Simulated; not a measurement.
# SiC2N4: the cell at several levels of theory, part 2 of 2

The system is SiC2N4, beta-nitride host, a generated structure that needn't be the ground state.

Plane waves. Earlier steps stand in the parts before.

## (3) r2SCAN: cell and atoms

The cell of step 2 is the starting point.

input.yaml reads:

```yaml
crystal:
  lattice:
    - [7.0738171219, 0.0, 0.0472711512]
    - [0.0, 2.6106726498, 0.0]
    - [-3.4959705432, 0.0, 5.7402113915]
  atoms:
    - { symbol: Si, position: [0.5832575177, 0.5, 0.8104069169] }
    - { symbol: Si, position: [0.8413078918, 0.0, 0.2534296638] }
    - { symbol: C, position: [0.7806592185, 0.0, 0.5980555829] }
    - { symbol: C, position: [0.2271154115, 0.5, 0.4048939427] }
    - { symbol: C, position: [0.1702714162, 0.5, 0.7594954555] }
    - { symbol: C, position: [0.3976110265, 0.0, 0.1864557816] }
    - { symbol: "N", position: [0.3019967731, 0.5, 0.6496584316] }
    - { symbol: "N", position: [0.6535377297, 0.0, 0.3436651471] }
    - { symbol: "N", position: [0.7449456342, 0.5, 0.6906264403] }
    - { symbol: "N", position: [0.6434415834, 0.0, 0.9750972094] }
    - { symbol: "N", position: [0.0232873286, 0.0, 0.6666554666] }
    - { symbol: "N", position: [0.9989096046, 0.5, 0.27178612] }
    - { symbol: "N", position: [0.3234649084, 0.0, 0.3576706062] }
    - { symbol: "N", position: [0.310193956, 0.5, 0.0321032354] }
kpoints:
  mp_grid: { grid: [4, 8, 4] }
hamiltonian:
  xc: r2scan
scf:
  occupations: { method: fermi_dirac, width: 0.02 }
relax:
  f_tol: 0.005
  cell: {}
```

Log:

```text
Engine: dft, x86_64-unknown-linux-gnu
Pseudopotentials: kind: paw
Pseudopotential: Si, paw, valence charge 4, recommended cutoff 500 eV (meta_gga), Si.paw
Pseudopotential: C, paw, valence charge 4, recommended cutoff 500 eV (meta_gga), C.paw
Pseudopotential: N, paw, valence charge 5, recommended cutoff 500 eV (meta_gga), N.paw
Functional definition: r2SCAN
  parameter k0 = 0.174
  parameter k1 = 0.065
  parameter a1 = 4.9479
  exchange = r2scan_x(k0 = k0, k1 = k1, a1 = a1)
  correlation = r2scan_c
Crystal: 14 atoms, lattice volume = 106.438 Å³
Basis set: ecut = 500 eV, 2695 PW (Γ), exchange–correlation on 216×80×200 points (64 copies of the dense FFT grid, shifted against one another)
Bands: 46, of which v1, the nominal top of the filled ones, is band 32 counted from 1 (31 counted from 0)
Symmetry: 2 space group operations
Space group: Pm (ITA 6), of the structure as read, at distance tolerance 4.7e-5 Å
k-points: 50 of 128 (time reversal used)
Non-local potential: Si, projectors of the file, l = 0: 2, l = 1: 2, l = 2: 2
Non-local potential: C, projectors of the file, l = 0: 2, l = 1: 2, l = 2: 1
Non-local potential: N, projectors of the file, l = 0: 2, l = 1: 2, l = 2: 1
PAW form: soft (Blöchl's): semilocal exchange-correlation on the pseudo side does not see the compensation charge
PAW frozen core: Si, regenerated for the run's functional (the file was generated under x = pbe(κ = 0.804, μ = 0.2195149727645171), c = pbe(β = 0.06672455060314922))
PAW frozen core: C, regenerated for the run's functional (the file was generated under x = pbe(κ = 0.804, μ = 0.2195149727645171), c = pbe(β = 0.06672455060314922))
PAW frozen core: N, regenerated for the run's functional (the file was generated under x = pbe(κ = 0.804, μ = 0.2195149727645171), c = pbe(β = 0.06672455060314922))
PAW one-centre angular grid: Si, 302 points (default); XC on 160 Gauss nodes
PAW one-centre angular grid: C, 302 points (default); XC on 239 of its mesh's 2573 points in the sphere
PAW one-centre angular grid: N, 302 points (default); XC on 160 Gauss nodes
Initial density: superposition of atomic densities (neutral atoms: chi_scale 0, normalization atom), corrected by the library's trained network
Initial wavefunctions: pseudopotential atomic-orbital guess
Functional: x = r2scan, c = r2scan; τ floored in thin density (d = 2e-4 eV/Å³)
SCF iter   1: F=—  HF=-5359.620581 eV  |F-HF|=—  |Δ(HF+E_count)|=         —  Δρ=1.89e-2  dr2=3.11e-1  dr2_τ=1.91e0  ethr=1.77e-3  ⟨swp⟩=7.0  Hψ=11613  notcnv=0  defer=52
preconditioner: auto → Resta (q_TF=auto, 2.507 Å⁻¹)  ε∞=4.0  [insulator: Δε(μ)=3.072 eV  Ē_g=16.619 eV  σ=0.020 eV  W_gap=1.00  n_scr=20 (ndim 8)  ℏωp=28.8 eV  f_vac=0.025  D(μ)=0.00/eV (n_scr^D=0)  ε∞_Penn≈4.0]
SCF iter   2: F=—  HF=-5359.956611 eV  |F-HF|=—  |Δ(HF+E_count)|=   3.36e-1  Δρ=9.02e-3  dr2=5.09e-2  dr2_τ=4.87e-3  ethr=4.86e-4  ⟨swp⟩=2.0  Hψ=4314  notcnv=0  defer=500
SCF iter   3: F=—  HF=-5359.948829 eV  |F-HF|=—  |Δ(HF+E_count)|=   7.78e-3  Δρ=2.67e-3  dr2=4.58e-3  dr2_τ=5.19e-4  ethr=7.96e-5  ⟨swp⟩=2.1  Hψ=3038  notcnv=0  defer=50
automatic band count: iteration 3 solves 37 bands in place of 46: the levels show a gap, and the empty bands left out lie too high to hold charge; the band table lists the bands solved (type scf.n_extra_bands for more)
SCF iter   4: F=—  HF=-5359.948639 eV  |F-HF|=—  |Δ(HF+E_count)|=   1.90e-4  Δρ=5.70e-4  dr2=3.01e-4  dr2_τ=7.02e-5  ethr=7.16e-6  ⟨swp⟩=2.0  Hψ=3368  notcnv=0  defer=50
SCF iter   5: F=—  HF=-5359.948707 eV  |F-HF|=—  |Δ(HF+E_count)|=   6.79e-5  Δρ=2.01e-4  dr2=3.74e-5  dr2_τ=4.25e-6  ethr=4.70e-7  ⟨swp⟩=2.0  Hψ=3328  notcnv=0  defer=50
SCF iter   6: F=—  HF=-5359.948638 eV  |F-HF|=—  |Δ(HF+E_count)|=   6.87e-5  Δρ=6.94e-5  dr2=4.93e-6  dr2_τ=7.62e-7  ethr=5.84e-8  ⟨swp⟩=2.1  Hψ=3097  notcnv=0  defer=50
SCF iter   7: F=—  HF=-5359.948639 eV  |F-HF|=—  |Δ(HF+E_count)|=   3.45e-7  Δρ=2.15e-5  dr2=4.92e-7  dr2_τ=7.39e-8  ethr=7.70e-9  ⟨swp⟩=2.0  Hψ=3302  notcnv=0  defer=50
SCF iter   8: F=-5359.948639 eV  HF=-5359.948639 eV  |F-HF|=8.68e-9  |Δ(HF+E_count)|=   8.96e-8  Δρ=5.80e-6  dr2=4.45e-8  dr2_τ=3.50e-9  ethr=1.56e-10  ⟨swp⟩=5.0  Hψ=7912  notcnv=0
SCF 1 converged in 8 iterations: F = -5359.948639 eV  dr2 = 4.45e-8
relax step   1: F+E_penalty+E_count = -5359.94863888 eV  Δ(F+E_penalty+E_count) = +0.000e0 eV  max|allowed force component| = 3.372e-1 eV/Å  Δτ_max = 0.0000 Å  P = -5.732 GPa  Ω = 106.438 Å³  (8 SCF iters, dr2 threshold 1.00e-7 eV, accepted)
Crystal: 14 atoms, lattice volume = 105.430 Å³
Basis set: ecut = 500 eV, 2663 PW (Γ), exchange–correlation on 216×80×200 points (64 copies of the dense FFT grid, shifted against one another)
Initial density: handed on by an earlier stage of this run
Initial wavefunctions: those handed on with the density
iter 1 solved again at ethr=1.31e-5 eV; its pass at ethr=3.10e-3 eV (dr2=8.39e-3 eV) is discarded
SCF iter   1: F=—  HF=-5359.976210 eV  |F-HF|=—  |Δ(HF+E_count)|=         —  Δρ=2.68e-3  dr2=7.72e-3  dr2_τ=6.22e-3  ethr=1.31e-5  ⟨swp⟩=2.4  Hψ=10618  notcnv=0
automatic band count: iteration 1 solves 37 bands in place of 46: the levels show a gap, and the empty bands left out lie too high to hold charge; the band table lists the bands solved (type scf.n_extra_bands for more)
preconditioner: auto → Resta (q_TF=auto, 2.511 Å⁻¹)  ε∞=4.9  [insulator: Δε(μ)=2.822 eV  Ē_g=14.618 eV  σ=0.020 eV  W_gap=1.00  n_scr=20 (ndim 8)  ℏωp=28.9 eV  f_vac=0.024  D(μ)=0.00/eV (n_scr^D=0)  ε∞_Penn≈4.9]
SCF iter   2: F=—  HF=-5359.978345 eV  |F-HF|=—  |Δ(HF+E_count)|=   2.13e-3  Δρ=1.23e-3  dr2=1.65e-3  dr2_τ=9.80e-5  ethr=1.21e-5  ⟨swp⟩=2.5  Hψ=3391  notcnv=0
SCF iter   3: F=—  HF=-5359.977978 eV  |F-HF|=—  |Δ(HF+E_count)|=   3.66e-4  Δρ=3.17e-4  dr2=1.11e-4  dr2_τ=7.49e-6  ethr=2.58e-6  ⟨swp⟩=2.6  Hψ=3240  notcnv=0
SCF iter   4: F=—  HF=-5359.977977 eV  |F-HF|=—  |Δ(HF+E_count)|=   9.39e-7  Δρ=7.53e-5  dr2=6.71e-6  dr2_τ=8.01e-7  ethr=1.74e-7  ⟨swp⟩=2.6  Hψ=3295  notcnv=0
SCF iter   5: F=-5359.977977 eV  HF=-5359.977977 eV  |F-HF|=3.02e-7  |Δ(HF+E_count)|=   2.47e-7  Δρ=3.47e-5  dr2=1.11e-6  dr2_τ=2.01e-7  ethr=2.19e-9  ⟨swp⟩=5.0  Hψ=8092  notcnv=0
SCF 2 converged in 5 iterations: F = -5359.977977 eV  dr2 = 1.11e-6
relax step   2: F+E_penalty+E_count = -5359.97797713 eV  Δ(F+E_penalty+E_count) = -2.934e-2 eV  max|allowed force component| = 2.367e-1 eV/Å  Δτ_max = 0.0040 Å  P = -2.591 GPa  Ω = 105.430 Å³  energy of the carried Pulay correction = +4.500e-4 eV  (5 SCF iters, dr2 threshold 1.40e-6 eV, accepted)
Crystal: 14 atoms, lattice volume = 104.652 Å³
Basis set: ecut = 500 eV, 2647 PW (Γ), exchange–correlation on 216×80×200 points (64 copies of the dense FFT grid, shifted against one another)
iter 1 solved again at ethr=9.80e-6 eV; its pass at ethr=3.10e-3 eV (dr2=6.27e-3 eV) is discarded
SCF iter   1: F=—  HF=-5359.986135 eV  |F-HF|=—  |Δ(HF+E_count)|=         —  Δρ=2.31e-3  dr2=5.71e-3  dr2_τ=4.95e-3  ethr=9.80e-6  ⟨swp⟩=2.0  Hψ=10518  notcnv=0
automatic band count: iteration 1 solves 37 bands in place of 46: the levels show a gap, and the empty bands left out lie too high to hold charge; the band table lists the bands solved (type scf.n_extra_bands for more)
preconditioner: auto → Resta (q_TF=auto, 2.514 Å⁻¹)  ε∞=4.9  [insulator: Δε(μ)=2.874 eV  Ē_g=14.706 eV  σ=0.020 eV  W_gap=1.00  n_scr=20 (ndim 8)  ℏωp=29.0 eV  f_vac=0.023  D(μ)=0.00/eV (n_scr^D=0)  ε∞_Penn≈4.9]
SCF iter   2: F=—  HF=-5359.987125 eV  |F-HF|=—  |Δ(HF+E_count)|=   9.90e-4  Δρ=1.05e-3  dr2=1.25e-3  dr2_τ=6.67e-5  ethr=8.92e-6  ⟨swp⟩=2.5  Hψ=3436  notcnv=0
SCF iter   3: F=—  HF=-5359.986794 eV  |F-HF|=—  |Δ(HF+E_count)|=   3.31e-4  Δρ=2.48e-4  dr2=7.23e-5  dr2_τ=5.29e-6  ethr=1.96e-6  ⟨swp⟩=2.4  Hψ=3064  notcnv=0
SCF iter   4: F=—  HF=-5359.986787 eV  |F-HF|=—  |Δ(HF+E_count)|=   7.60e-6  Δρ=5.67e-5  dr2=4.11e-6  dr2_τ=3.18e-7  ethr=1.13e-7  ⟨swp⟩=2.3  Hψ=3259  notcnv=0
SCF iter   5: F=-5359.986787 eV  HF=-5359.986787 eV  |F-HF|=3.64e-7  |Δ(HF+E_count)|=   5.25e-7  Δρ=2.96e-5  dr2=8.24e-7  dr2_τ=1.46e-7  ethr=2.19e-9  ⟨swp⟩=5.0  Hψ=7951  notcnv=0
SCF 3 converged in 5 iterations: F = -5359.986787 eV  dr2 = 8.24e-7
relax step   3: F+E_penalty+E_count = -5359.98678682 eV  Δ(F+E_penalty+E_count) = -8.810e-3 eV  max|allowed force component| = 8.011e-2 eV/Å  Δτ_max = 0.0046 Å  P = +0.082 GPa  Ω = 104.652 Å³  energy of the carried Pulay correction = +8.004e-4 eV  (5 SCF iters, dr2 threshold 1.40e-6 eV, accepted)
[... from here on, the SCF cycles and remarks between the steps are left out ...]
relax step   4: F+E_penalty+E_count = -5359.98610342 eV  Δ(F+E_penalty+E_count) = +6.834e-4 eV  max|allowed force component| = 3.192e-1 eV/Å  Δτ_max = 0.0259 Å  P = +0.242 GPa  Ω = 104.833 Å³  energy of the carried Pulay correction = +7.186e-4 eV  (6 SCF iters, dr2 threshold 4.01e-7 eV, rejected (line search))
relax step   5: F+E_penalty+E_count = -5359.98899726 eV  Δ(F+E_penalty+E_count) = -2.210e-3 eV  max|allowed force component| = 5.565e-2 eV/Å  Δτ_max = 0.0126 Å  P = +0.124 GPa  Ω = 104.771 Å³  energy of the carried Pulay correction = +7.466e-4 eV  (9 SCF iters, accepted)
relax step   6: F+E_penalty+E_count = -5359.98931277 eV  Δ(F+E_penalty+E_count) = -3.155e-4 eV  max|allowed force component| = 9.457e-2 eV/Å  Δτ_max = 0.0221 Å  P = +0.028 GPa  Ω = 105.015 Å³  energy of the carried Pulay correction = +6.367e-4 eV  (6 SCF iters, dr2 threshold 1.99e-7 eV, accepted)
relax step   7: F+E_penalty+E_count = -5359.99011017 eV  Δ(F+E_penalty+E_count) = -7.974e-4 eV  max|allowed force component| = 2.044e-2 eV/Å  Δτ_max = 0.0062 Å  P = +0.001 GPa  Ω = 104.963 Å³  energy of the carried Pulay correction = +6.599e-4 eV  (5 SCF iters, dr2 threshold 5.59e-7 eV, accepted)
relax step   8: F+E_penalty+E_count = -5359.99013724 eV  Δ(F+E_penalty+E_count) = -2.707e-5 eV  max|allowed force component| = 1.738e-2 eV/Å  Δτ_max = 0.0017 Å  P = +0.007 GPa  Ω = 104.947 Å³  energy of the carried Pulay correction = +6.672e-4 eV  (5 SCF iters, dr2 threshold 2.61e-8 eV, accepted)
relax step   9: F+E_penalty+E_count = -5359.99014795 eV  Δ(F+E_penalty+E_count) = -1.071e-5 eV  max|allowed force component| = 1.128e-2 eV/Å  Δτ_max = 0.0006 Å  P = -0.011 GPa  Ω = 104.956 Å³  energy of the carried Pulay correction = +6.630e-4 eV  (5 SCF iters, dr2 threshold 1.89e-8 eV, accepted)
relax step  10: F+E_penalty+E_count = -5359.99014334 eV  Δ(F+E_penalty+E_count) = +4.613e-6 eV  max|allowed force component| = 1.322e-2 eV/Å  Δτ_max = 0.0009 Å  P = -0.012 GPa  Ω = 104.956 Å³  energy of the carried Pulay correction = +6.632e-4 eV  (5 SCF iters, dr2 threshold 7.95e-9 eV, rejected (line search))
relax step  11: F+E_penalty+E_count = -5359.99015207 eV  Δ(F+E_penalty+E_count) = -4.116e-6 eV  max|allowed force component| = 4.588e-3 eV/Å  Δτ_max = 0.0004 Å  P = -0.001 GPa  Ω = 104.957 Å³  energy of the carried Pulay correction = +6.626e-4 eV  (7 SCF iters, accepted)
Initial wavefunctions: pseudopotential atomic-orbital guess (no wavefunctions were taken with the density)
iter 1 solved again at ethr=3.60e-7 eV; its pass at ethr=3.10e-3 eV (dr2=2.30e-4 eV) is discarded
SCF iter   1: F=—  HF=-5359.989553 eV  |F-HF|=—  |Δ(HF+E_count)|=         —  Δρ=3.57e-5  dr2=1.22e-7  dr2_τ=4.20e-7  ethr=3.60e-7  ⟨swp⟩=4.6  Hψ=18536  notcnv=0
eigensolver tolerance schedule: the retry pair's looser diagonalisation over-reported the residual by 1892.46 of it (diagonalisation noise at 0.28 of the residual, at the tolerance the schedule requests for it); recorded, not acted on — ethr = c·dr2/N_el stays at c = 1.0e-1
preconditioner: auto → Resta (q_TF=auto, 2.512 Å⁻¹)  ε∞=4.0  [insulator: Δε(μ)=2.862 eV  Ē_g=16.741 eV  σ=0.020 eV  W_gap=1.00  n_scr=20 (ndim 8)  ℏωp=29.0 eV  f_vac=0.025  D(μ)=0.00/eV (n_scr^D=0)  ε∞_Penn≈4.0]
SCF iter   2: F=—  HF=-5359.989476 eV  |F-HF|=—  |Δ(HF+E_count)|=   7.69e-5  Δρ=1.86e-5  dr2=3.30e-8  dr2_τ=3.45e-8  ethr=1.90e-10  ⟨swp⟩=3.1  Hψ=4835  notcnv=0
SCF iter   3: F=—  HF=-5359.989476 eV  |F-HF|=—  |Δ(HF+E_count)|=   1.24e-7  Δρ=2.69e-6  dr2=4.66e-9  dr2_τ=1.73e-9  ethr=5.16e-11  ⟨swp⟩=2.0  Hψ=3900  notcnv=0
SCF iter   4: F=—  HF=-5359.989476 eV  |F-HF|=—  |Δ(HF+E_count)|=  2.46e-10  Δρ=7.96e-7  dr2=3.76e-10  dr2_τ=6.10e-11  ethr=7.28e-12  ⟨swp⟩=2.0  Hψ=3577  notcnv=0
SCF iter   5: F=-5359.989476 eV  HF=-5359.989476 eV  |F-HF|=2.73e-12  |Δ(HF+E_count)|=  3.27e-11  Δρ=1.55e-7  dr2=1.45e-11  dr2_τ=1.96e-12  ethr=1.00e-12  ⟨swp⟩=7.1  Hψ=9591  notcnv=0
SCF 12 converged in 5 iterations: F = -5359.989476 eV  dr2 = 1.45e-11
relax step  12: F+E_penalty+E_count = -5359.98947649 eV  Δ(F+E_penalty+E_count) = +6.756e-4 eV  max|allowed force component| = 4.527e-3 eV/Å  Δτ_max = 0.0000 Å  P = +0.004 GPa  Ω = 104.957 Å³  stress off target by 3.00e-2 GPa  SCF on the basis re-selected at this cell (its energy is not comparable with the rows above)  (5 SCF iters)
basis re-selected at this cell: Δ(F+E_penalty+E_count) = +6.756e-4 eV, ΔP = +0.005 GPa vs the last step (what re-selecting the basis moved, of the pressure what is left beyond the Pulay correction that the steps carried, after the strain that the cell walked since its last selection, with what the two solves' SCF thresholds leave and, on support functions, any second-order correction that the steps lacked; it is no measure of the basis error at this ecutwfc). This SCF's stress stands 3.00e-2 GPa from its target on what of the cell is left free (relax.cell.stress_tol is 5.00e-2 GPa) and its largest allowed force component is 4.53e-3 eV/Å (relax.f_tol is 5.00e-3 eV/Å): within both
SCF converged after 5 iterations
Free energy (F): -5359.989476 eV
Harris-Foulkes:  -5359.989476 eV  (|F-HF|=2.73e-12)
Internal energy: -5359.989476 eV  (E = F + TS)
E sigma→0 (E₀):  -5359.989476 eV
Fermi energy:    11.812747 eV
--- Per-component energies (eV) ---
  E_band       = 44.535210
  E_kinetic    = 1521.483513
  E_local      = -2121.850141  (includes V_loc(G=0)·N_el)
  E_nonlocal   = 511.894999
  E_hartree    = 654.483490
  E_xc         = -771.867987
  E_vxc        = -1043.345537  (∫ρ·V_xc dr)
  E_paw        = -2475.365453  (= ΣΔE_a)
  E_vpaw       = -191.262820  (= ΣTr[D̂ρ^β])
  E_aug_tail   = 0.000166  (compensation charges beyond the density's cutoff)
  E_vtau       = 58.647979  (kinetic-family band-sum trace: ∫τ·v_τ [+ j·A + Jᵃ·Aᵃ] dr)
  E_ewald      = -2678.279586
  E_core_change = -0.488478  (= ΣΔE_core)
  E_smearing   = -0.000000  (= −TS)
  E_closure    = 0.000000  (closes the sum)
  Σ components = -5359.989476   (vs F -5359.989476, Δ=0.00e0)
--- Forces (eV/Å), atoms counted from 1 ---
  atom   1  Si     0.00149289     0.00000000    -0.00117002
  atom   2  Si    -0.00313595     0.00000000    -0.00242330
  atom   3  C     -0.00202551     0.00000000    -0.00017650
  atom   4  C      0.00037198     0.00000000    -0.00054406
  atom   5  C      0.00020259     0.00000000     0.00069864
  atom   6  C      0.00052048     0.00000000     0.00163642
  atom   7  N     -0.00191266     0.00000000    -0.00083951
  atom   8  N     -0.00278430     0.00000000    -0.00055440
  atom   9  N      0.00191987     0.00000000     0.00002145
  atom  10  N      0.00066191     0.00000000     0.00172346
  atom  11  N      0.00011673     0.00000000     0.00147274
  atom  12  N      0.00452813     0.00000000     0.00185565
  atom  13  N      0.00020943     0.00000000    -0.00079166
  atom  14  N     -0.00014468     0.00000000    -0.00089343
  max |Σ_I F_I| component: 2.09e-5 eV/Å
--- Stress (GPa, compression-positive) ---
        0.029563       0.000000      -0.003591
        0.000000      -0.017532      -0.000000
       -0.003587      -0.000000      -0.000109
  P = ⅓ Tr σ = 0.0040 GPa (0.040 kbar)
--- Band table (eV; the first three rows and the last of 50) ---
  k-point 0: bands = ["-13.1335", "-11.5566", "-10.5283", "-10.2210", "-8.8141", "-8.5798", "-7.3188", "-6.4301", "-2.4891", "-1.6281", "-0.7871", "-0.2036", "0.8631", "1.6351", "1.9707", "2.6032", "3.5094", "3.5116", "4.3003", "4.4184", "4.6322", "5.0376", "5.8921", "6.8222", "7.7653", "8.4689", "8.7806", "8.7998", "8.9847", "9.5902", "10.0650", "10.3668", "13.2284", "13.9321", "14.0806", "14.7905", "16.0666", "16.2931", "16.8701", "16.9364", "17.2006", "17.4059", "18.3382", "18.9367", "19.5791", "19.9944"]
  k-point 1: bands = ["-13.0118", "-11.6498", "-11.1543", "-9.5811", "-9.2411", "-7.8053", "-7.2012", "-6.6098", "-3.5508", "-1.3310", "-0.8684", "-0.3195", "1.1930", "1.8736", "2.3102", "2.6783", "3.4287", "3.4602", "4.1825", "4.4479", "5.2765", "5.3697", "5.6966", "6.7482", "7.8321", "7.9207", "8.4399", "8.4433", "8.8057", "9.5164", "10.1269", "10.3555", "13.3933", "13.8508", "14.2988", "14.9554", "15.9833", "16.1519", "16.5890", "16.9758", "17.3813", "18.2210", "18.5311", "19.0774", "19.6167", "19.7772"]
  k-point 2: bands = ["-12.8382", "-11.8835", "-11.3635", "-9.6793", "-8.8628", "-7.3200", "-7.2312", "-6.6608", "-4.2629", "-1.6427", "-1.2017", "0.3088", "1.2342", "2.0559", "2.7615", "2.7773", "3.2158", "3.3775", "4.0290", "4.9730", "5.4436", "5.5667", "6.4200", "6.6794", "6.6850", "7.8843", "7.9841", "8.2305", "8.6006", "9.4638", "10.2094", "10.3298", "13.5592", "13.7365", "14.4732", "15.2265", "15.7435", "15.8184", "17.0366", "17.2839", "17.6913", "17.9824", "18.6359", "19.0352", "19.7245", "20.0663"]
  k-point 49: bands = ["-10.0288", "-9.6463", "-8.3254", "-8.1611", "-7.4642", "-6.9343", "-6.6733", "-6.3748", "-4.0328", "-3.6834", "-2.2131", "-2.0072", "-0.4128", "0.2092", "0.3023", "0.8303", "1.0517", "1.8605", "2.0915", "2.8106", "3.4684", "4.0581", "4.3569", "4.6090", "5.9852", "6.7542", "7.4987", "7.5833", "7.9748", "8.6439", "8.8915", "9.0727", "13.5386", "15.0911", "16.0108", "16.1138", "16.3848", "17.1468", "17.2141", "17.3313", "17.5209", "18.5508", "18.9858", "19.7911", "19.8331", "20.7104"]
--- Relaxed structure (11 steps of the walk, 9 accepted, 1 SCFs on fresh bases) ---
  F+E_penalty+E_count = -5359.98947649 eV   max|allowed force component| = 4.527e-3 eV/Å   (the final SCF, on the basis selected at the relaxed cell)
  cell:  # Å, volume = 104.9571 Å³
    - [7.012397994653319, -1.0913850869899734e-17, 0.052189299715175955]
    - [-4.049699456480001e-18, 2.5968757555307342, 3.2650227429659234e-18]
    - [-3.4616096309809983, 1.26019440828275e-17, 5.737839175028031]
  atoms:
    - { symbol: Si, position: [0.5832610606562824, 0.5, 0.8106451929319879] }
    - { symbol: Si, position: [0.8398663052343511, 8.14045590594287e-20, 0.24996517933864298] }
    - { symbol: C, position: [0.7800683145620453, 6.84822970095137e-20, 0.5963993054290989] }
    - { symbol: C, position: [0.22773131823629808, 0.5, 0.40584378288958184] }
    - { symbol: C, position: [0.16939953874298438, 0.5, 0.7595740837494894] }
    - { symbol: C, position: [0.39775463733591976, 2.3433971261487312e-20, 0.18658874338973808] }
    - { symbol: N, position: [0.3032646022042849, 0.5, 0.6503393992183304] }
    - { symbol: N, position: [0.6548998775231154, 4.952862042135612e-19, 0.34308991468332833] }
    - { symbol: N, position: [0.7413700788735063, 0.5, 0.6869500130876698] }
    - { symbol: N, position: [0.6452032392517852, 7.114670834511176e-19, 0.9738762581720466] }
    - { symbol: N, position: [0.02442836655672531, -2.435562466570359e-19, 0.6706024913147992] }
    - { symbol: N, position: [0.9988320988387032, 0.5, 0.27590211400459896] }
    - { symbol: N, position: [0.32257103412453697, -1.6036147681212948e-19, 0.3569405579197895] }
    - { symbol: N, position: [0.31134952805946225, 0.5, 0.03328296387089889] }
```

Run time: 34 s. Hardware: 1 × NVIDIA H100 80GB HBM3 with 2 threads of AMD EPYC 7R13 (Zen 3), shared host; peak host memory 1.2 GiB.

Step by step:

| step | energy change (meV/atom) | largest force (eV/Å) | pressure (GPa) | volume (Å³/atom) |
| --- | --- | --- | --- | --- |
| 1 | 0.0 | 0.3372 | -5.73 | 7.603 |
| 2 | -2.1 | 0.2367 | -2.59 | 7.531 |
| 3 | -2.7 | 0.0801 | 0.08 | 7.475 |
| 4* | -2.7 | 0.3192 | 0.24 | 7.488 |
| 5 | -2.9 | 0.0556 | 0.12 | 7.484 |
| 6 | -2.9 | 0.0946 | 0.03 | 7.501 |
| 7 | -3.0 | 0.0204 | 0.00 | 7.497 |
| 8 | -3.0 | 0.0174 | 0.01 | 7.496 |
| 9 | -3.0 | 0.0113 | -0.01 | 7.497 |
| 10* | -3.0 | 0.0132 | -0.01 | 7.497 |
| 11 | -3.0 | 0.0046 | 0.00 | 7.497 |
| 12 | -2.9 | 0.0045 | 0.00 | 7.497 |

A star marks a trial step that the optimiser took back.

The table lists every geometry solved, with passes on a fresh basis, whose energies don't compare exactly with the rows above.

|  | before | after | change |
| --- | --- | --- | --- |
| a (Å) | 6.721 | 6.701 | -0.30 % |
| b (Å) | 2.611 | 2.597 | -0.53 % |
| c (Å) | 6.804 | 6.792 | -0.18 % |
| β (°) | 116.933 | 117.379 | +0.38 % |
| volume (Å³/atom) | 7.603 | 7.497 | -1.39 % |
| shortest distance (Å) | 1.386 | 1.382 | -0.31 % |
| space group | Pm | Pm | same |

## (4) Results

What follows sums up all 2 parts.

| level | a (Å) | b (Å) | c (Å) | β (°) | volume (Å³/atom) | space group | SCF geometries |
| --- | --- | --- | --- | --- | --- | --- | --- |
| PBE | 6.721 | 2.611 | 6.804 | 116.933 | 7.603 | Pm | 20 |
| r2SCAN | 6.701 | 2.597 | 6.792 | 117.379 | 7.497 | Pm | 12 |

The first relaxation changed the volume by -10.9 % from the start. The volume runs from r2SCAN (least) to PBE (most), a spread of 1.4 %, or 0.5 % in length if all axes shared it alike.
